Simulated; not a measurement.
# MgV3: the cost of one run

Program: an electronic-structure code. Level of theory: DFT PBE, scalar-relativistic, plane waves, PAW. These are calculated values, not measurements.

### Step 1. The system as given

The structure is cubic, space group Pm-3m (No. 221). Conventional cell: a = 4.159 Å, b = 4.159 Å, c = 4.159 Å, α = 90.00°, β = 90.00°, γ = 90.00°. Mg (site symmetry m-3m) is surrounded by 12 Ti at 2.94 Å. Around Ti (site symmetry 4/mmm) lie 4 Mg at 2.94 Å and 8 Ti at 2.94 Å.

Structure file:

```
Mg Ti
1.0
     4.15907    0.00000    0.00000
     0.00000    4.15907    0.00000
     0.00000    0.00000    4.15907
Mg Ti
1 3
Direct
  0.00000 0.00000 0.00000
  0.50000 0.50000 0.00000
  0.50000 0.00000 0.50000
  0.00000 0.50000 0.50000
```

The structure comes from the Materials Project (structure only).

### Step 2. Substitution of an element, cell strained: Ti → V, probe on a coarse mesh

The change: V takes all sites of Ti, and lengths are scaled by 0.980 as a first guess of the size; strain xx, yy, zz, yz, xz, xy = +2.4, +2.4, +2.4, +0.0, +0.0, +0.0 %.

The input, input.yaml:

```yaml
crystal:
  lattice:
    - [4.1735308699, 0.0, 0.0]
    - [0.0, 4.1735308699, 0.0]
    - [0.0, 0.0, 4.1735308699]
  atoms:
    - { symbol: Mg, position: [0.0, 0.0, 0.0] }
    - { symbol: V, position: [0.5, 0.5, 0.0], spin: 2.0 }
    - { symbol: V, position: [0.5, 0.0, 0.5], spin: 2.0 }
    - { symbol: V, position: [0.0, 0.5, 0.5], spin: 2.0 }
basis:
  ecutwfc: 420
kpoints:
  mp_grid: { grid: [4, 4, 4] }
hamiltonian:
  xc: pbe
scf:
  occupations: { method: gaussian, width: 0.1 }
  lower_state_search: "off"
output:
  forces: true
  stress: true
  eigenvalues: true
  populations: true
magnetization:
  spin_polarized: true
```

Started as:

```bash
$ dft run input.yaml --threads 1 --pin off --max-ram 1331MiB --backend cpu --events-out ev --progress --plain --runs-dir out
```

Q: Estimate wall time and peak memory on 1 thread of an x86-64 CPU, shared host.

About 12 s, with a peak of 0.35 GiB.
